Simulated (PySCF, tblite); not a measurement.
# C3H4BBrF radical: geometry, infrared bands and EPR parameters

Wanted: the infrared bands and EPR parameters of C3H4BBrF radical (`B[C@@H]1[C](Br)[C@H]1F`), by calculation.

Programs: tblite 0.8.0 and PySCF 2.14.0, with density-fitted response routines of our own. Each step states its level of theory. These are calculated values for one molecule in the gas phase, unless marked as measured. Atoms are numbered from 0 throughout.

**1. Starting geometry**

10 atoms, charge 0, multiplicity 2; geometry from: force field or distance geometry start.

Bonds of the start (Å): B0–C1 1.58, C1–C2 1.48, C2–Br3 1.92, C2–C4 1.50, C4–F5 1.37, C4–C1 1.53, B0–H6 1.18, B0–H7 1.18, C1–H8 1.11, C4–H9 1.10.

**2. Geometry optimisation with GFN2-xTB**

Job settings and geometry (Å):

```
{"job": {"kind": "relax", "xc": "GFN2-xTB", "basis": "xTB"}, "charge": 0, "multiplicity": 2}
B      1.418800     0.370200     0.183900
C      0.212200    -0.252100    -0.626000
C     -1.092700     0.435200    -0.745700
Br    -1.345900     2.264000    -0.211900
C     -0.954400    -0.654400     0.280000
F     -1.436600    -1.911600     0.006400
H      2.351200    -0.327300     0.383100
H      1.353800     1.349900     0.846400
H      0.467600    -0.927300    -1.470600
H     -0.965000    -0.342000     1.331800
```

Launch:

```console
$ OMP_NUM_THREADS=1 python probes_run.py task.json out
```

One launch serves the whole session: the jobs run in the order shown.

Output:

```text
step      E/eV     max force
  0    -500.11175    1.331
  1    -500.20543    0.844
  2    -500.29911    0.595
  3    -500.31484    0.415
  4    -500.33656    0.418
  5    -500.34593    0.351
  6    -500.35689    0.332
  7    -500.36471    0.359
  8    -500.37322    0.287
  9    -500.37989    0.238
 10    -500.38571    0.182
 11    -500.38970    0.160
 12    -500.39279    0.209
 13    -500.39612    0.209
 14    -500.39988    0.207
 15    -500.40376    0.235
 16    -500.40724    0.177
 17    -500.40992    0.174
 18    -500.41198    0.144
 19    -500.41378    0.112
 20    -500.41579    0.121
 21    -500.41834    0.162
 22    -500.42118    0.200
 23    -500.42377    0.157
 24    -500.42593    0.125
 25    -500.42805    0.147
 26    -500.43052    0.159
 27    -500.43305    0.196
 28    -500.43523    0.158
 29    -500.43723    0.124
 30    -500.43936    0.143
 31    -500.44179    0.127
 32    -500.44423    0.128
 33    -500.44560    0.207
 34    -500.44740    0.107
 35    -500.44832    0.099
 36    -500.44976    0.095
 37    -500.45078    0.101
 38    -500.45239    0.077
 39    -500.45327    0.069
 40    -500.45387    0.063
 41    -500.45455    0.077
 42    -500.45542    0.092
 43    -500.45634    0.075
 44    -500.45694    0.049
 45    -500.45718    0.051
 46    -500.45744    0.050
 47    -500.45772    0.048
 48    -500.45801    0.050
 49    -500.45826    0.040
 50    -500.45842    0.028
 51    -500.45851    0.022
 52    -500.45855    0.019
 53    -500.45859    0.017
 54    -500.45863    0.016
 55    -500.45865    0.012
 56    -500.45866    0.009
```

Along the way: (not every step is listed)

| step | energy from step 0 (eV) | largest force (eV/Å) |
| --- | --- | --- |
| 0 | 0.0000 | 1.3307 |
| 1 | -0.0937 | 0.8437 |
| 2 | -0.1874 | 0.5951 |
| 3 | -0.2031 | 0.4148 |
| 4 | -0.2248 | 0.4183 |
| 5 | -0.2342 | 0.3511 |
| 6 | -0.2451 | 0.3321 |
| 7 | -0.2530 | 0.3592 |
| 8 | -0.2615 | 0.2875 |
| 12 | -0.2810 | 0.2092 |
| 16 | -0.2955 | 0.1769 |
| 20 | -0.3040 | 0.1214 |
| 24 | -0.3142 | 0.1247 |
| 28 | -0.3235 | 0.1581 |
| 32 | -0.3325 | 0.1284 |
| 36 | -0.3380 | 0.0949 |
| 40 | -0.3421 | 0.0633 |
| 44 | -0.3452 | 0.0489 |
| 48 | -0.3463 | 0.0498 |
| 51 | -0.3468 | 0.0220 |
| 52 | -0.3468 | 0.0190 |
| 53 | -0.3468 | 0.0169 |
| 54 | -0.3469 | 0.0158 |
| 55 | -0.3469 | 0.0124 |
| 56 | -0.3469 | 0.0090 |

Close pairs (by a distance rule), those that changed most:

| bond | before (Å) | after (Å) | change (Å) |
| --- | --- | --- | --- |
| C2–Br3 | 1.922 | 1.850 | -0.072 |
| C2–C4 | 1.503 | 1.453 | -0.050 |
| B0–C1 | 1.581 | 1.546 | -0.035 |
| C1–H8 | 1.111 | 1.088 | -0.023 |
| B0–H7 | 1.184 | 1.169 | -0.016 |
| B0–H6 | 1.181 | 1.166 | -0.016 |
| C4–F5 | 1.374 | 1.360 | -0.014 |
| C1–C4 | 1.531 | 1.544 | +0.014 |

The end geometry stands in the next job.

**3. Harmonic vibrations with GFN2-xTB**

Job settings and geometry (Å):

```
{"job": {"kind": "ir", "xc": "GFN2-xTB", "basis": "xTB"}, "charge": 0, "multiplicity": 2}
B      1.496575     0.334309     0.237622
C      0.278816    -0.308165    -0.465823
C     -0.978059     0.449381    -0.691997
Br    -1.338994     2.250507    -0.474927
C     -1.030689    -0.617410     0.292452
F     -1.644202    -1.786838    -0.032074
H      2.573637     0.138641    -0.163273
H      1.308442     1.031080     1.157016
H      0.468640    -1.046471    -1.241911
H     -1.125284    -0.440379     1.360387
```

Output:

```text
mode    cm-1     km/mol
  1     117.4      0.25
  2     170.6      4.07
  3     201.4      2.97
  4     234.5      5.41
  5     271.0      1.77
  6     367.3      7.19
  7     440.9      6.07
  8     620.1     22.29
  9     761.7      3.16
 10     810.2    102.60
 11     889.2     67.55
 12     938.1     32.78
 13     958.2     53.72
 14     989.0     23.91
 15    1045.5     35.01
 16    1113.2    108.78
 17    1174.1      9.87
 18    1211.0     71.61
 19    1238.9     20.47
 20    1399.3     76.36
 21    2651.5     61.17
 22    2705.8    108.57
 23    2989.6      1.95
 24    3000.1     17.73
```

Which atoms move in the most intense modes:

| cm⁻¹ | km/mol | atoms |
| --- | --- | --- |
| 810 | 102.6 | H6 34 %, H7 31 %, B0 26 % |
| 889 | 67.5 | C1 29 %, C4 20 %, C2 17 %, H6 11 % |
| 958 | 53.7 | H9 56 %, C2 13 % |
| 1113 | 108.8 | C4 35 %, C1 19 %, F5 17 % |
| 1211 | 71.6 | H8 25 %, H7 16 %, C1 14 %, B0 14 % |
| 1399 | 76.4 | C4 37 %, C2 36 %, C1 22 % |
| 2652 | 61.2 | H7 73 %, H6 22 % |
| 2706 | 108.6 | H6 70 %, H7 19 %, B0 11 % |

**4. g tensor and hyperfine couplings: B3LYP/def2-TZVP-core+pcH-1**

Same as in step 3 but for these lines:

```diff
@@ -1,2 +1,2 @@
-{"job": {"kind": "ir", "xc": "GFN2-xTB", "basis": "xTB"}, "charge": 0, "multiplicity": 2}
+{"job": {"kind": "epr", "basis": "pcH-1"}, "charge": 0, "multiplicity": 2}
 B      1.496575     0.334309     0.237622
```

Method: UKS B3LYP, def2-TZVP-core on Br, pcH-1 on B C F H, non-relativistic, mean-field spin-orbit, GIAO.

Output:

```text
UKS, coarse grid
  cycle   1  E = -2815.41780933  |g| = 1.61e+00
  cycle   2  E = -2815.37475254  |g| = 7.87e-01
  cycle   3  E = -2815.43149733  |g| = 5.03e-01
  cycle   4  E = -2815.50143344  |g| = 8.90e-02
  cycle   5  E = -2815.50312737  |g| = 2.57e-02
  cycle   6  E = -2815.50337923  |g| = 9.43e-03
  cycle   7  E = -2815.50343307  |g| = 2.39e-03
  cycle   8  E = -2815.50343653  |g| = 1.26e-03
  cycle   9  E = -2815.50343613  |g| = 5.40e-04
UKS, final grid
  cycle   1  E = -2815.50342568  |g| = 6.08e-04
  cycle   2  E = -2815.50342550  |g| = 8.86e-04
  cycle   3  E = -2815.50342584  |g| = 8.21e-05
  cycle   4  E = -2815.50342584  |g| = 4.34e-05
  cycle   5  E = -2815.50342584  |g| = 2.34e-05
E = -2815.50342584 Eh   <S^2> = 0.7543 (exact 0.7500)
g shifts (ppm)      1          2          3
  rmc          -187       -187       -187
  gc              5         12         24
  oz_so       -3269      27801      34374
  total       -3446      27634      34223
hyperfine (MHz)  atom isotope    a_iso     a_fc   dipolar eigenvalues
    0   11B      16.63      16.74     -4.16     -2.15      6.31
    1   13C     -15.73     -16.05     -6.14     -1.99      8.13
    2   13C     402.96     400.21    -65.90    -62.02    127.91
    3  79Br      46.01      46.35   -163.84   -112.46    276.30
    4   13C     -15.13     -15.05     -6.86     -2.84      9.70
    5   19F      78.66      77.23    -36.84    -23.95     60.78
    6    1H      -1.80      -1.78     -2.00     -1.36      3.36
    7    1H       1.11       1.13     -2.14     -1.42      3.56
    8    1H     106.45     106.40     -6.74     -4.04     10.78
    9    1H      12.03      12.05     -5.17     -1.91      7.08
```

Run time: 1.8 min. Hardware: 1 thread of Arm Neoverse V1, shared host; peak memory 1.1 GiB.

Principal g values 1.99887, 2.02995, 2.03654; g(iso) = 2.02179, against 2.00232 for a free electron.

Hyperfine couplings; where a row names several nuclei, a(iso) is their mean (it holds for fast rotation or exchange) and the dipolar term the largest among them:

| nuclei | isotope | a(iso) (MHz) | a(iso) (G, at g = 2.0023) | largest dipolar term (MHz) |
| --- | --- | --- | --- | --- |
| C2 | 13C | 403.0 | 143.8 | 127.9 |
| H8 | 1H | 106.4 | 38.0 | 10.8 |
| F5 | 19F | 78.7 | 28.1 | 60.8 |
| Br3 | 79Br | 46.0 | 16.4 | 276.3 |
| B0 | 11B | 16.6 | 5.9 | 6.3 |
| C1 | 13C | -15.7 | -5.6 | 8.1 |
| C4 | 13C | -15.1 | -5.4 | 9.7 |
| H9 | 1H | 12.0 | 4.3 | 7.1 |
| H6, H7 | 1H | -0.3 | -0.1 | 3.6 |

Mulliken spin populations:

| atom | value (e) |
| --- | --- |
| B0 | 0.05 |
| C1 | -0.03 |
| C2 | 0.81 |
| Br3 | 0.12 |
| C4 | 0.00 |
| F5 | 0.01 |
| H6 | 0.00 |
| H7 | 0.00 |
| H8 | 0.04 |
| H9 | 0.01 |

In first order the couplings over 0.8 MHz of 1H, 19F, 79Br, 11B give 128 distinct lines over 137.4 G, if the averaged nuclei exchange fast; the same motion can average rows kept apart here too.

The fields below are evaluated on a grid from the run's orbitals.

ELF in a plane through or near 4 of the atoms.

Values, 10 rows by 14 columns:
```
0.00 0.00 0.00 0.00 0.00 0.00 0.00 0.00 0.00 0.00 0.00 0.00 0.00 0.00
0.00 0.00 0.00 0.00 0.00 0.02 0.14 0.23 0.28 0.27 0.06 0.00 0.00 0.00
0.00 0.00 0.00 0.00 0.00 0.32 0.84 0.51 0.25 0.89 0.61 0.04 0.00 0.00
0.00 0.00 0.00 0.00 0.01 0.02 0.56 0.60 0.25 0.56 0.17 0.01 0.00 0.00
0.00 0.00 0.04 0.15 0.09 0.12 0.16 0.54 0.22 0.61 0.10 0.00 0.00 0.00
0.00 0.04 0.96 1.00 0.96 0.63 0.51 0.12 0.49 0.25 0.14 0.05 0.00 0.00
0.00 0.01 0.85 1.00 0.87 0.13 0.65 0.77 0.06 0.80 0.83 0.27 0.00 0.00
0.00 0.00 0.00 0.04 0.01 0.00 0.06 0.09 0.00 0.22 0.11 0.01 0.00 0.00
0.00 0.00 0.00 0.00 0.00 0.00 0.00 0.00 0.00 0.00 0.00 0.00 0.00 0.00
0.00 0.00 0.00 0.00 0.00 0.00 0.00 0.00 0.00 0.00 0.00 0.00 0.00 0.00
```
The map spans 10.2 Å across and 10.2 Å up, centred on the molecule. Atoms in the plane (x, y in Å): C1 (-0.2, -0.4), C2 (0.8, 0.6), Br3 (0.7, 2.5), H6 (-2.5, -0.6).

On the surface of density 0.002 e/bohr³ the electrostatic potential runs from -0.79 V near F5 to 1.45 V near B0.

The spin density lies nearest to C2 64 %; Br3 17 %.

**5. What came out**

| quantity | value |
| --- | --- |
| strongest single infrared mode (GFN2-xTB) | 1113 cm⁻¹, 109 km/mol |
| zero-point energy (GFN2-xTB) | 37.6 kcal/mol |
| g(iso) (B3LYP) | 2.02179 |
| ⟨S²⟩ | 0.754 (exact 0.75) |
| largest a(iso) (averaged by class) | 13C on C2, 403.0 MHz |
| potential on the surface of density 0.002 e/bohr³, 1st and 99th percentile | -0.79 V and 1.45 V |

**Reading.** Relaxing lowered the energy by 0.347 eV in 56 steps; the close pair that moved most is C2–Br3, from 1.922 to 1.850 Å. No mode is imaginary among the 24: a minimum at this level. The strongest single mode, at 1113 cm⁻¹, has its largest shares on C4, C1 and F5 (the list is cut at 3 atoms). Unscaled tight-binding wavenumbers are off by several per cent, some by more. Its intensities can rank the bands wrongly. Most of the unpaired spin sits on C2 (0.81 e). The isotropic g lies 19.5 ppt above the free-electron value. The hyperfine terms hold no scalar relativity, which the heavier nuclei need. These values are for one conformer; the search (at its own cheap level) found 2 more, at 0.49, 0.49 kcal/mol, and measured spectra average over such forms.
